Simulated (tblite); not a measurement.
# C8H28BO5Si: the cost of one run

Programs: tblite 0.8.0 and PySCF 2.14.0. All values are calculated, for the isolated system unless a continuum is named. Atoms count from 0, parts from 1.

## 1. The system as given

43 atoms, charge -1, multiplicity 1; geometry: rigid parts in contact. Parts: 1 = atoms 0–18, `C[BH2-]C([SiH3])C(C)=O`, charge -1; 2 = atoms 19–24, `CO`, charge 0; 3 = atoms 25–30, `CO`, charge 0; 4 = atoms 31–36, `CO`, charge 0; 5 = atoms 37–42, `CO`, charge 0.

## 2. Bringing the parts together with GFN2-xTB

Job settings and geometry (Å):

```
{"job": {"kind": "dock", "xc": "GFN2-xTB", "basis": "xTB"}, "charge": -1, "multiplicity": 1, "parts": [{"atoms": "0-18", "charge": -1, "multiplicity": 1}, {"atoms": "19-24", "charge": 0, "multiplicity": 1}, {"atoms": "25-30", "charge": 0, "multiplicity": 1}, {"atoms": "31-36", "charge": 0, "multiplicity": 1}, {"atoms": "37-42", "charge": 0, "multiplicity": 1}]}
C     -2.277772    -0.909997     0.311375
B     -0.662223    -1.102867     0.454995
C      0.057498    -0.025287    -0.737453
Si    -0.116761     1.748209    -0.171883
C      1.379020    -0.558071    -0.881213
C      2.388264    -0.229411     0.197132
O      1.706025    -1.298635    -1.825587
H     -2.599702     0.081070     0.637183
H     -2.601227    -1.025714    -0.726072
H     -2.812679    -1.639527     0.925797
H     -0.273149    -0.772167     1.549120
H     -0.324884    -2.231920     0.210807
H     -0.502679    -0.214279    -1.658024
H      0.037574     1.991383     1.268790
H      0.875224     2.656960    -0.801894
H     -1.428638     2.289472    -0.566142
H      1.934192    -0.400236     1.168785
H      2.651223     0.825420     0.122281
H      3.286566    -0.835788     0.092872
C     -4.575341     0.986524    -1.957759
O     -5.701767     0.396427    -2.574645
H     -4.825214     2.033124    -1.776430
H     -3.692761     0.936980    -2.606898
H     -4.339204     0.503338    -1.004219
H     -5.516424    -0.540382    -2.707167
C     -2.551673    -4.055336    -1.485382
O     -3.831968    -3.494505    -1.297485
H     -2.692599    -5.078351    -1.828644
H     -1.975170    -4.057734    -0.559804
H     -1.982616    -3.502575    -2.236328
H     -3.696793    -2.650839    -0.844451
C      4.542596    -1.942292    -2.878338
O      3.935564    -2.768700    -1.922579
H      5.625115    -1.986910    -2.720584
H      4.217059    -0.900596    -2.767796
H      4.313183    -2.267270    -3.904967
H      3.033447    -2.396371    -1.788736
C      1.347553    -0.393464    -5.094662
O      1.615609    -1.657485    -4.565745
H      1.681528    -0.414227    -6.132630
H      1.887175     0.411915    -4.583115
H      0.274091    -0.155051    -5.078487
H      1.546872    -1.619076    -3.586941
```

With the program's defaults for keys left out, this is: GFN2-xTB search for minima from random contacts, gas phase.

Launch:

```bash
$ OMP_NUM_THREADS=1 python cluster_run.py task.json out
```

One launch serves the whole session: the jobs run in the order shown.

Q: Estimate the wall time of this first job on 1 thread of Intel Xeon Platinum 8488C, shared host.

About 2.3 min.
